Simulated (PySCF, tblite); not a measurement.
# C5H5NO: tautomers, part 3 of 4

tblite 0.8.0 and PySCF 2.14.0. Atoms count from 0. Earlier steps stand in the parts before.

### 24 Single point (C5H5NO, O=C1C=CN=CC1): PBE0-D3(BJ)/6-31+G*

Geometry: PBE0-D3(BJ)/def2-SVP.

What the job is given:

```
{"job": {"kind": "sp", "xc": "PBE0", "basis": "6-31+G*", "d3": "d3bj", "grid": 2}, "charge": 0, "multiplicity": 1}
O      0.371895     2.389663     0.302778
C      0.257731     1.193518     0.143955
C      1.375669     0.308035    -0.190026
C      1.171228    -1.013633    -0.389503
N     -0.059728    -1.666997    -0.307076
C     -1.085516    -0.968841    -0.002495
C     -1.082654     0.494102     0.286800
H      2.367449     0.755805    -0.282558
H      2.010104    -1.668797    -0.646007
H     -2.051987    -1.492666     0.056931
H     -1.451081     0.659557     1.316679
H     -1.827325     1.009305    -0.345748
```

The log of the run:

```text
coarse grid: 10680 points
cycle   1  E = -323.0491897923  dE =  1.267e+00  |g| = 7.821e-01  |ddm| = 4.647e+00
cycle   2  E = -322.4854593892  dE =  5.637e-01  |g| = 1.783e+00  |ddm| = 1.034e+01
cycle   3  E = -323.1805420484  dE = -6.951e-01  |g| = 1.500e-01  |ddm| = 9.427e+00
cycle   4  E = -323.1844247959  dE = -3.883e-03  |g| = 9.710e-02  |ddm| = 5.852e-01
cycle   5  E = -323.1863911491  dE = -1.966e-03  |g| = 3.842e-02  |ddm| = 2.263e-01
cycle   6  E = -323.1867244787  dE = -3.333e-04  |g| = 7.442e-03  |ddm| = 7.000e-02
cycle   7  E = -323.1867373984  dE = -1.292e-05  |g| = 2.152e-03  |ddm| = 2.797e-02
cycle   8  E = -323.1867381448  dE = -7.464e-07  |g| = 1.247e-03  |ddm| = 6.214e-03
final grid: 105104 points
cycle   9  E = -323.1255577465  dE = -1.140e-05  |g| = 1.087e-02  |ddm| = 8.691e-02
cycle  10  E = -323.1254797459  dE =  7.800e-05  |g| = 2.208e-02  |ddm| = 4.808e-02
cycle  11  E = -323.1255841383  dE = -1.044e-04  |g| = 1.911e-03  |ddm| = 3.396e-02
cycle  12  E = -323.1255849840  dE = -8.458e-07  |g| = 1.986e-04  |ddm| = 7.034e-03
cycle  13  E = -323.1255849913  dE = -7.228e-09  |g| = 1.067e-04  |ddm| = 6.228e-04
cycle  14  E = -323.1255849942  dE = -2.885e-09  |g| = 3.682e-05  |ddm| = 2.681e-04
converged SCF energy = -323.1255849942
```

It took 6 s on 1 thread of Arm Neoverse V1, shared host; peak memory 0.56 GiB.

### 25 Tautomers: PBE0-D3(BJ)/6-31+G*

This step combines the energies above: geometries from PBE0-D3(BJ)/def2-SVP, zero-point and thermal terms from GFN2-xTB.

What the job is given:

```
{"job": {"kind": "ta", "tautomers": ["O=C1C=CN=CC1", "Oc1ccncc1"], "geom": {"xc": "PBE0", "basis": "def2-SVP", "d3": "d3bj", "grid": 1}, "level": {"xc": "PBE0", "basis": "6-31+G*", "d3": "d3bj"}}, "charge": 0, "multiplicity": 1}
O      2.630165     0.532873    -0.062919
C      1.432271     0.289860    -0.036170
C      0.397563     1.329168    -0.007716
C     -0.923160     1.022683     0.021412
N     -1.350536    -0.274426     0.025373
C     -0.452077    -1.302719     0.000462
C      0.883744    -1.070613    -0.029402
H      0.721151     2.371072    -0.010284
H     -1.707396     1.782540     0.043204
H     -2.340182    -0.475116     0.047746
H     -0.879084    -2.307953     0.006075
H      1.587126    -1.904339    -0.049139
```

Output (the driver's rows laid out field by field):

```text
tautomers, PBE0-D3(BJ)/6-31+G* // PBE0-D3(BJ)/def2-SVP

row 1
  formula                 C5H5NO
  charge                  0
  multiplicity            1
  smiles                  O=c1cc[nH]cc1
  kept                    yes
  pieces                  1
  point_group             C2v
  electronic              0.0
  enthalpy                0.0
  free_energy             0.0
  share_gas               0.1347

row 2
  formula                 C5H5NO
  charge                  0
  multiplicity            1
  smiles                  Oc1ccncc1
  kept                    yes
  pieces                  1
  point_group             Cs
  electronic              -2.28
  enthalpy                -3.63
  free_energy             -4.61
  share_gas               0.8653

row 3
  formula                 C5H5NO
  charge                  0
  multiplicity            1
  smiles                  O=C1C=CN=CC1
  kept                    yes
  pieces                  1
  point_group             C1
  electronic              72.01
  enthalpy                67.53
  free_energy             63.11
  share_gas               1.183e-12
```

Run time: 18 s. Hardware: 1 thread of Arm Neoverse V1, shared host; peak memory 0.56 GiB.

Energies above the first form (kJ/mol, gas phase, 298 K for the thermal columns):

| no. | tautomer | electronic | enthalpy | free energy |
| --- | --- | --- | --- | --- |
| form 0 | O=c1cc[nH]cc1 | 0.0 | 0.0 | 0.0 |
| form 1 | Oc1ccncc1 | -2.3 | -3.6 | -4.6 |
| form 2 | O=C1C=CN=CC1 | 72.0 | 67.5 | 63.1 |

Shares at 298 K in the gas phase: 0: 13 %, 1: 87 %, 2: 0 %.

### 26 Single point (C5H5NO): B97-2/def2-TZVP

Geometry: PBE0-D3(BJ)/def2-SVP.

Settings changed since step 25:

```diff
@@ -1,2 +1,2 @@
-{"job": {"kind": "ta", "tautomers": ["O=C1C=CN=CC1", "Oc1ccncc1"], "geom": {"xc": "PBE0", "basis": "def2-SVP", "d3": "d3bj", "grid": 1}, "level": {"xc": "PBE0", "basis": "6-31+G*", "d3": "d3bj"}}, "charge": 0, "multiplicity": 1}
+{"job": {"kind": "sp", "xc": "B97-2", "basis": "def2-TZVP", "grid": 2}, "charge": 0, "multiplicity": 1}
 O      2.630165     0.532873    -0.062919
```

The log of the run:

```text
coarse grid: 10680 points
cycle   1  E = -323.3402774012  dE =  1.359e+00  |g| = 9.085e-01  |ddm| = 2.948e+00
cycle   2  E = -319.4088229644  dE =  3.931e+00  |g| = 3.142e+00  |ddm| = 1.713e+01
cycle   3  E = -323.4633837412  dE = -4.055e+00  |g| = 4.543e-01  |ddm| = 1.701e+01
cycle   4  E = -323.5140810054  dE = -5.070e-02  |g| = 2.776e-01  |ddm| = 5.896e-01
cycle   5  E = -323.5279677549  dE = -1.389e-02  |g| = 1.157e-01  |ddm| = 3.128e-01
cycle   6  E = -323.5306385724  dE = -2.671e-03  |g| = 3.444e-02  |ddm| = 1.129e-01
cycle   7  E = -323.5309350078  dE = -2.964e-04  |g| = 5.293e-03  |ddm| = 3.263e-02
cycle   8  E = -323.5309401325  dE = -5.125e-06  |g| = 1.670e-03  |ddm| = 9.961e-03
final grid: 105104 points
cycle   9  E = -323.5145227450  dE = -8.331e-05  |g| = 4.860e-03  |ddm| = 9.798e-02
cycle  10  E = -323.5145050579  dE =  1.769e-05  |g| = 1.012e-02  |ddm| = 2.192e-02
cycle  11  E = -323.5145272523  dE = -2.219e-05  |g| = 9.720e-04  |ddm| = 1.645e-02
cycle  12  E = -323.5145274264  dE = -1.741e-07  |g| = 3.894e-04  |ddm| = 7.474e-04
cycle  13  E = -323.5145274569  dE = -3.053e-08  |g| = 7.305e-05  |ddm| = 3.753e-04
cycle  14  E = -323.5145274578  dE = -9.277e-10  |g| = 3.105e-05  |ddm| = 7.100e-05
converged SCF energy = -323.5145274578
```

Run time: 14 s. Hardware: 1 thread of Arm Neoverse V1, shared host; peak memory 0.72 GiB.

### 27 Single point (C5H5NO, Oc1ccncc1): B97-2/def2-TZVP

Geometry: PBE0-D3(BJ)/def2-SVP.

What the job is given:

```
{"job": {"kind": "sp", "xc": "B97-2", "basis": "def2-TZVP", "grid": 2}, "charge": 0, "multiplicity": 1}
O      2.175528    -0.674761    -0.003510
C      0.889064    -0.293714    -0.004708
C     -0.101658    -1.279824    -0.035383
C     -1.432070    -0.876674    -0.035391
N     -1.832261     0.394466    -0.007793
C     -0.881675     1.322965     0.020801
C      0.483482     1.044027     0.023947
H      2.742091     0.104617     0.018751
H      0.179673    -2.333633    -0.058950
H     -2.223052    -1.635104    -0.059543
H     -1.216188     2.366799     0.043445
H      1.216327     1.855748     0.048588
```

The log of the run:

```text
coarse grid: 10680 points
cycle   1  E = -323.4551568481  dE =  1.259e+00  |g| = 6.356e-01  |ddm| = 2.985e+00
cycle   2  E = -323.3882252745  dE =  6.693e-02  |g| = 8.889e-01  |ddm| = 1.920e+00
cycle   3  E = -323.5313733452  dE = -1.431e-01  |g| = 1.224e-01  |ddm| = 1.296e+00
cycle   4  E = -323.5341944637  dE = -2.821e-03  |g| = 5.052e-02  |ddm| = 1.134e-01
cycle   5  E = -323.5347474738  dE = -5.530e-04  |g| = 1.862e-02  |ddm| = 6.182e-02
cycle   6  E = -323.5348312913  dE = -8.382e-05  |g| = 5.654e-03  |ddm| = 2.631e-02
cycle   7  E = -323.5348381018  dE = -6.811e-06  |g| = 1.255e-03  |ddm| = 5.748e-03
final grid: 105104 points
cycle   8  E = -323.5173528559  dE = -9.120e-05  |g| = 2.746e-03  |ddm| = 9.517e-02
cycle   9  E = -323.5173510311  dE =  1.825e-06  |g| = 3.884e-03  |ddm| = 6.973e-03
cycle  10  E = -323.5173541804  dE = -3.149e-06  |g| = 6.769e-04  |ddm| = 4.193e-03
cycle  11  E = -323.5173542463  dE = -6.587e-08  |g| = 4.315e-04  |ddm| = 1.091e-03
cycle  12  E = -323.5173542942  dE = -4.791e-08  |g| = 7.043e-05  |ddm| = 4.180e-04
cycle  13  E = -323.5173542952  dE = -9.766e-10  |g| = 2.986e-05  |ddm| = 7.149e-05
converged SCF energy = -323.5173542952
```

Wall time 14 s (1 thread of Arm Neoverse V1, shared host); peak memory 0.71 GiB.

### 28 Single point (C₅H₅NO, O=C1C=CN=CC1): B97-2/def2-TZVP

Geometry: PBE0-D3(BJ)/def2-SVP.

What the job is given:

```
{"job": {"kind": "sp", "xc": "B97-2", "basis": "def2-TZVP", "grid": 2}, "charge": 0, "multiplicity": 1}
O      0.371895     2.389663     0.302778
C      0.257731     1.193518     0.143955
C      1.375669     0.308035    -0.190026
C      1.171228    -1.013633    -0.389503
N     -0.059728    -1.666997    -0.307076
C     -1.085516    -0.968841    -0.002495
C     -1.082654     0.494102     0.286800
H      2.367449     0.755805    -0.282558
H      2.010104    -1.668797    -0.646007
H     -2.051987    -1.492666     0.056931
H     -1.451081     0.659557     1.316679
H     -1.827325     1.009305    -0.345748
```

The log of the run:

```text
coarse grid: 10680 points
cycle   1  E = -323.3449234375  dE =  1.212e+00  |g| = 8.628e-01  |ddm| = 2.926e+00
cycle   2  E = -320.9864823402  dE =  2.358e+00  |g| = 2.712e+00  |ddm| = 3.100e+00
cycle   3  E = -323.3957755595  dE = -2.409e+00  |g| = 5.947e-01  |ddm| = 2.988e+00
cycle   4  E = -323.4897440434  dE = -9.397e-02  |g| = 2.025e-01  |ddm| = 7.838e-01
cycle   5  E = -323.4938625696  dE = -4.119e-03  |g| = 1.538e-01  |ddm| = 2.098e-01
cycle   6  E = -323.4993224015  dE = -5.460e-03  |g| = 2.702e-02  |ddm| = 1.209e-01
cycle   7  E = -323.4994828210  dE = -1.604e-04  |g| = 7.360e-03  |ddm| = 2.698e-02
cycle   8  E = -323.4994941666  dE = -1.135e-05  |g| = 3.264e-03  |ddm| = 1.640e-02
cycle   9  E = -323.4994962023  dE = -2.036e-06  |g| = 1.528e-03  |ddm| = 3.599e-03
final grid: 105104 points
cycle  10  E = -323.4845491676  dE = -8.127e-05  |g| = 4.307e-03  |ddm| = 7.468e-02
cycle  11  E = -323.4845386256  dE =  1.054e-05  |g| = 7.916e-03  |ddm| = 1.337e-02
cycle  12  E = -323.4845530028  dE = -1.438e-05  |g| = 8.480e-04  |ddm| = 9.886e-03
cycle  13  E = -323.4845530646  dE = -6.174e-08  |g| = 6.336e-04  |ddm| = 1.373e-03
cycle  14  E = -323.4845531475  dE = -8.296e-08  |g| = 7.432e-05  |ddm| = 5.148e-04
cycle  15  E = -323.4845531487  dE = -1.131e-09  |g| = 2.613e-05  |ddm| = 7.912e-05
converged SCF energy = -323.4845531487
```

Wall time 14 s (1 thread of Arm Neoverse V1, shared host); peak memory 0.7 GiB.

### 29 Tautomers: B97-2/def2-TZVP

This step combines the energies above: geometries from PBE0-D3(BJ)/def2-SVP, zero-point and thermal terms from GFN2-xTB.

What the job is given:

```
{"job": {"kind": "ta", "tautomers": ["O=C1C=CN=CC1", "Oc1ccncc1"], "geom": {"xc": "PBE0", "basis": "def2-SVP", "d3": "d3bj", "grid": 1}, "level": {"xc": "B97-2", "basis": "def2-TZVP"}}, "charge": 0, "multiplicity": 1}
O      2.630165     0.532873    -0.062919
C      1.432271     0.289860    -0.036170
C      0.397563     1.329168    -0.007716
C     -0.923160     1.022683     0.021412
N     -1.350536    -0.274426     0.025373
C     -0.452077    -1.302719     0.000462
C      0.883744    -1.070613    -0.029402
H      0.721151     2.371072    -0.010284
H     -1.707396     1.782540     0.043204
H     -2.340182    -0.475116     0.047746
H     -0.879084    -2.307953     0.006075
H      1.587126    -1.904339    -0.049139
```

Output (the driver's rows laid out field by field):

```text
tautomers, B97-2/def2-TZVP // PBE0-D3(BJ)/def2-SVP

row 1
  formula                 C5H5NO
  charge                  0
  multiplicity            1
  smiles                  O=c1cc[nH]cc1
  kept                    yes
  pieces                  1
  point_group             C2v
  electronic              0.0
  enthalpy                0.0
  free_energy             0.0
  share_gas               0.01921

row 2
  formula                 C5H5NO
  charge                  0
  multiplicity            1
  smiles                  Oc1ccncc1
  kept                    yes
  pieces                  1
  point_group             Cs
  electronic              -7.42
  enthalpy                -8.77
  free_energy             -9.75
  share_gas               0.9808

row 3
  formula                 C5H5NO
  charge                  0
  multiplicity            1
  smiles                  O=C1C=CN=CC1
  kept                    yes
  pieces                  1
  point_group             C1
  electronic              78.7
  enthalpy                74.22
  free_energy             69.79
  share_gas               1.14e-14
```

Wall time 42 s (1 thread of Arm Neoverse V1, shared host); peak memory 0.7 GiB.

Energies above the first form (kJ/mol, gas phase, 298 K for the thermal columns):

| no. | tautomer | electronic | enthalpy | free energy |
| --- | --- | --- | --- | --- |
| form 0 | O=c1cc[nH]cc1 | 0.0 | 0.0 | 0.0 |
| form 1 | Oc1ccncc1 | -7.4 | -8.8 | -9.8 |
| form 2 | O=C1C=CN=CC1 | 78.7 | 74.2 | 69.8 |

Shares at 298 K in the gas phase: 0: 2 %, 1: 98 %, 2: 0 %.

### 30 Single point (C₅H₅NO): CAM-B3LYP-D3(BJ)/def2-TZVP

Geometry: PBE0-D3(BJ)/def2-SVP.

Settings changed since step 29:

```diff
@@ -1,2 +1,2 @@
-{"job": {"kind": "ta", "tautomers": ["O=C1C=CN=CC1", "Oc1ccncc1"], "geom": {"xc": "PBE0", "basis": "def2-SVP", "d3": "d3bj", "grid": 1}, "level": {"xc": "B97-2", "basis": "def2-TZVP"}}, "charge": 0, "multiplicity": 1}
+{"job": {"kind": "sp", "xc": "CAM-B3LYP", "basis": "def2-TZVP", "d3": "d3bj", "grid": 2}, "charge": 0, "multiplicity": 1}
 O      2.630165     0.532873    -0.062919
```

The log of the run:

```text
coarse grid: 10680 points
cycle   1  E = -323.2909696919  dE =  1.579e+00  |g| = 9.339e-01  |ddm| = 2.907e+00
cycle   2  E = -322.7576818843  dE =  5.333e-01  |g| = 1.858e+00  |ddm| = 8.427e+00
cycle   3  E = -323.4858362775  dE = -7.282e-01  |g| = 1.149e-01  |ddm| = 7.148e+00
cycle   4  E = -323.4884078215  dE = -2.572e-03  |g| = 7.413e-02  |ddm| = 1.791e-01
cycle   5  E = -323.4896916220  dE = -1.284e-03  |g| = 1.122e-02  |ddm| = 6.885e-02
cycle   6  E = -323.4897356591  dE = -4.404e-05  |g| = 5.543e-03  |ddm| = 3.655e-02
cycle   7  E = -323.4897433973  dE = -7.738e-06  |g| = 2.380e-03  |ddm| = 1.424e-02
final grid: 105104 points
cycle   8  E = -323.4829160409  dE = -3.471e-05  |g| = 5.828e-03  |ddm| = 6.931e-02
cycle   9  E = -323.4829081365  dE =  7.904e-06  |g| = 8.616e-03  |ddm| = 9.865e-03
cycle  10  E = -323.4829239159  dE = -1.578e-05  |g| = 9.535e-04  |ddm| = 1.044e-02
cycle  11  E = -323.4829240860  dE = -1.701e-07  |g| = 3.307e-04  |ddm| = 1.417e-03
cycle  12  E = -323.4829241082  dE = -2.226e-08  |g| = 1.631e-04  |ddm| = 8.741e-04
cycle  13  E = -323.4829241155  dE = -7.284e-09  |g| = 5.190e-05  |ddm| = 2.497e-04
converged SCF energy = -323.4829241155
```

Run time: 16 s. Hardware: 1 thread of Arm Neoverse V1, shared host; peak memory 0.77 GiB.

### 31 Single point (C5H5NO, Oc1ccncc1): CAM-B3LYP-D3(BJ)/def2-TZVP

Geometry: PBE0-D3(BJ)/def2-SVP.

What the job is given:

```
{"job": {"kind": "sp", "xc": "CAM-B3LYP", "basis": "def2-TZVP", "d3": "d3bj", "grid": 2}, "charge": 0, "multiplicity": 1}
O      2.175528    -0.674761    -0.003510
C      0.889064    -0.293714    -0.004708
C     -0.101658    -1.279824    -0.035383
C     -1.432070    -0.876674    -0.035391
N     -1.832261     0.394466    -0.007793
C     -0.881675     1.322965     0.020801
C      0.483482     1.044027     0.023947
H      2.742091     0.104617     0.018751
H      0.179673    -2.333633    -0.058950
H     -2.223052    -1.635104    -0.059543
H     -1.216188     2.366799     0.043445
H      1.216327     1.855748     0.048588
```

The log of the run:

```text
coarse grid: 10680 points
cycle   1  E = -323.4105321304  dE =  1.476e+00  |g| = 6.440e-01  |ddm| = 2.927e+00
cycle   2  E = -323.3928170675  dE =  1.772e-02  |g| = 7.664e-01  |ddm| = 1.495e+00
cycle   3  E = -323.4916823842  dE = -9.887e-02  |g| = 8.144e-02  |ddm| = 8.155e-01
cycle   4  E = -323.4928136203  dE = -1.131e-03  |g| = 3.745e-02  |ddm| = 8.868e-02
cycle   5  E = -323.4931259291  dE = -3.123e-04  |g| = 9.676e-03  |ddm| = 3.662e-02
cycle   6  E = -323.4931453580  dE = -1.943e-05  |g| = 4.621e-03  |ddm| = 1.627e-02
cycle   7  E = -323.4931498608  dE = -4.503e-06  |g| = 6.224e-04  |ddm| = 4.913e-03
final grid: 105104 points
cycle   8  E = -323.4854879751  dE = -4.137e-05  |g| = 3.482e-03  |ddm| = 6.300e-02
cycle   9  E = -323.4854884948  dE = -5.197e-07  |g| = 3.208e-03  |ddm| = 8.242e-03
cycle  10  E = -323.4854906295  dE = -2.135e-06  |g| = 6.830e-04  |ddm| = 3.527e-03
cycle  11  E = -323.4854907120  dE = -8.251e-08  |g| = 2.763e-04  |ddm| = 8.223e-04
cycle  12  E = -323.4854907294  dE = -1.734e-08  |g| = 4.887e-05  |ddm| = 2.868e-04
cycle  13  E = -323.4854907299  dE = -5.539e-10  |g| = 2.128e-05  |ddm| = 7.006e-05
converged SCF energy = -323.4854907299
```

Run time: 16 s. Hardware: 1 thread of Arm Neoverse V1, shared host; peak memory 0.8 GiB.

### 32 Single point (C5H5NO, O=C1C=CN=CC1): CAM-B3LYP-D3(BJ)/def2-TZVP

Geometry: PBE0-D3(BJ)/def2-SVP.

What the job is given:

```
{"job": {"kind": "sp", "xc": "CAM-B3LYP", "basis": "def2-TZVP", "d3": "d3bj", "grid": 2}, "charge": 0, "multiplicity": 1}
O      0.371895     2.389663     0.302778
C      0.257731     1.193518     0.143955
C      1.375669     0.308035    -0.190026
C      1.171228    -1.013633    -0.389503
N     -0.059728    -1.666997    -0.307076
C     -1.085516    -0.968841    -0.002495
C     -1.082654     0.494102     0.286800
H      2.367449     0.755805    -0.282558
H      2.010104    -1.668797    -0.646007
H     -2.051987    -1.492666     0.056931
H     -1.451081     0.659557     1.316679
H     -1.827325     1.009305    -0.345748
```

The log of the run:

```text
coarse grid: 10680 points
cycle   1  E = -323.2843259075  dE =  1.421e+00  |g| = 9.114e-01  |ddm| = 2.915e+00
cycle   2  E = -322.9440290991  dE =  3.403e-01  |g| = 1.653e+00  |ddm| = 5.014e+00
cycle   3  E = -323.4560660759  dE = -5.120e-01  |g| = 1.028e-01  |ddm| = 4.031e+00
cycle   4  E = -323.4576502367  dE = -1.584e-03  |g| = 7.450e-02  |ddm| = 1.381e-01
cycle   5  E = -323.4587909639  dE = -1.141e-03  |g| = 2.121e-02  |ddm| = 7.908e-02
cycle   6  E = -323.4588909350  dE = -9.997e-05  |g| = 7.512e-03  |ddm| = 2.370e-02
cycle   7  E = -323.4589089529  dE = -1.802e-05  |g| = 2.665e-03  |ddm| = 2.062e-02
cycle   8  E = -323.4589117748  dE = -2.822e-06  |g| = 1.572e-03  |ddm| = 7.801e-03
final grid: 105104 points
cycle   9  E = -323.4533256239  dE = -3.383e-05  |g| = 4.051e-03  |ddm| = 5.056e-02
cycle  10  E = -323.4533241286  dE =  1.495e-06  |g| = 4.956e-03  |ddm| = 7.427e-03
cycle  11  E = -323.4533293401  dE = -5.212e-06  |g| = 9.675e-04  |ddm| = 5.672e-03
cycle  12  E = -323.4533294951  dE = -1.551e-07  |g| = 2.482e-04  |ddm| = 1.207e-03
cycle  13  E = -323.4533295063  dE = -1.120e-08  |g| = 1.066e-04  |ddm| = 5.237e-04
cycle  14  E = -323.4533295090  dE = -2.637e-09  |g| = 2.691e-05  |ddm| = 1.444e-04
converged SCF energy = -323.4533295090
```

It took 16 s on 1 thread of Arm Neoverse V1, shared host; peak memory 0.79 GiB.

### 33 Tautomers: CAM-B3LYP-D3(BJ)/def2-TZVP

This step combines the energies above: geometries from PBE0-D3(BJ)/def2-SVP, zero-point and thermal terms from GFN2-xTB.

What the job is given:

```
{"job": {"kind": "ta", "tautomers": ["O=C1C=CN=CC1", "Oc1ccncc1"], "geom": {"xc": "PBE0", "basis": "def2-SVP", "d3": "d3bj", "grid": 1}, "level": {"xc": "CAM-B3LYP", "basis": "def2-TZVP", "d3": "d3bj"}}, "charge": 0, "multiplicity": 1}
O      2.630165     0.532873    -0.062919
C      1.432271     0.289860    -0.036170
C      0.397563     1.329168    -0.007716
C     -0.923160     1.022683     0.021412
N     -1.350536    -0.274426     0.025373
C     -0.452077    -1.302719     0.000462
C      0.883744    -1.070613    -0.029402
H      0.721151     2.371072    -0.010284
H     -1.707396     1.782540     0.043204
H     -2.340182    -0.475116     0.047746
H     -0.879084    -2.307953     0.006075
H      1.587126    -1.904339    -0.049139
```

Output (the driver's rows laid out field by field):

```text
tautomers, CAM-B3LYP-D3(BJ)/def2-TZVP // PBE0-D3(BJ)/def2-SVP

row 1
  formula                 C5H5NO
  charge                  0
  multiplicity            1
  smiles                  O=c1cc[nH]cc1
  kept                    yes
  pieces                  1
  point_group             C2v
  electronic              0.0
  enthalpy                0.0
  free_energy             0.0
  share_gas               0.02512

row 2
  formula                 C5H5NO
  charge                  0
  multiplicity            1
  smiles                  Oc1ccncc1
  kept                    yes
  pieces                  1
  point_group             Cs
  electronic              -6.74
  enthalpy                -8.09
  free_energy             -9.07
  share_gas               0.9749

row 3
  formula                 C5H5NO
  charge                  0
  multiplicity            1
  smiles                  O=C1C=CN=CC1
  kept                    yes
  pieces                  1
  point_group             C1
  electronic              77.7
  enthalpy                73.22
  free_energy             68.8
  share_gas               2.222e-14
```

Run time: 49 s. Hardware: 1 thread of Arm Neoverse V1, shared host; peak memory 0.79 GiB.

Energies above the first form (kJ/mol, gas phase, 298 K for the thermal columns):

| no. | tautomer | electronic | enthalpy | free energy |
| --- | --- | --- | --- | --- |
| form 0 | O=c1cc[nH]cc1 | 0.0 | 0.0 | 0.0 |
| form 1 | Oc1ccncc1 | -6.7 | -8.1 | -9.1 |
| form 2 | O=C1C=CN=CC1 | 77.7 | 73.2 | 68.8 |

Shares at 298 K in the gas phase: 0: 3 %, 1: 97 %, 2: 0 %.

(Part 3 of 4 ends here.)
